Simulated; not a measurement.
# CaHg3: the cost of one run

Method: DFT PBE, scalar-relativistic, plane waves, PAW.

1 further run of the same task is left out (it didn't finish).

## 1. The system as given

Symmetry: Pm-3m, No. 221, cubic system. Conventional cell: a = 4.812 Å, b = 4.812 Å, c = 4.812 Å, α = 90.00°, β = 90.00°, γ = 90.00°. Ca (site symmetry m-3m) has 6 Hg at 2.41 Å as nearest neighbours. Around Hg (site symmetry 4/mmm) lie 2 Ca at 2.41 Å.

Structure file:

```
Ca Hg
1.0
     4.81227    0.00000    0.00000
     0.00000    4.81227    0.00000
     0.00000    0.00000    4.81227
Ca Hg
1 3
Cartesian
  0.0000 0.0000 0.0000
  2.4061 0.0000 0.0000
  0.0000 2.4061 0.0000
  0.0000 0.0000 2.4061
```

This is candidate A: ReO3 type (Pm-3m, No. 221).

(A quick probe on a coarse mesh, which set the mesh and smearing, is not shown.)

## 3. A loose first relaxation (candidate A)

The input, input.yaml:

```yaml
crystal:
  lattice:
    - [4.8122709784, 0.0, 0.0]
    - [0.0, 4.8122709784, 0.0]
    - [0.0, 0.0, 4.8122709784]
  atoms:
    - { symbol: Ca, position: [0.0, 0.0, 0.0] }
    - { symbol: Hg, position: [0.5, 0.0, 0.0] }
    - { symbol: Hg, position: [0.0, 0.5, 0.0] }
    - { symbol: Hg, position: [0.0, 0.0, 0.5] }
basis:
  ecutwfc: 420
kpoints:
  mp_grid: { grid: [4, 4, 4] }
hamiltonian:
  xc: pbe
scf:
  occupations: { method: gaussian, width: 0.1 }
  lower_state_search: "off"
output:
  forces: true
  stress: true
  eigenvalues: true
relax:
  adjacent_minimum: "off"
  f_tol: 0.04
  max_steps: 70
  cell: { stress_tol: 0.4 }
```

On the command line:

```bash
$ dft run input.yaml --threads 1 --pin off --max-ram 2560MiB --backend cpu --events-out ev --progress --plain --runs-dir out
```

Q: Estimate wall time and peak memory on 1 thread of Intel Xeon Platinum 8375C at 2.90GHz (Ice Lake), shared host.

About 47 s, with a peak of 0.53 GiB.
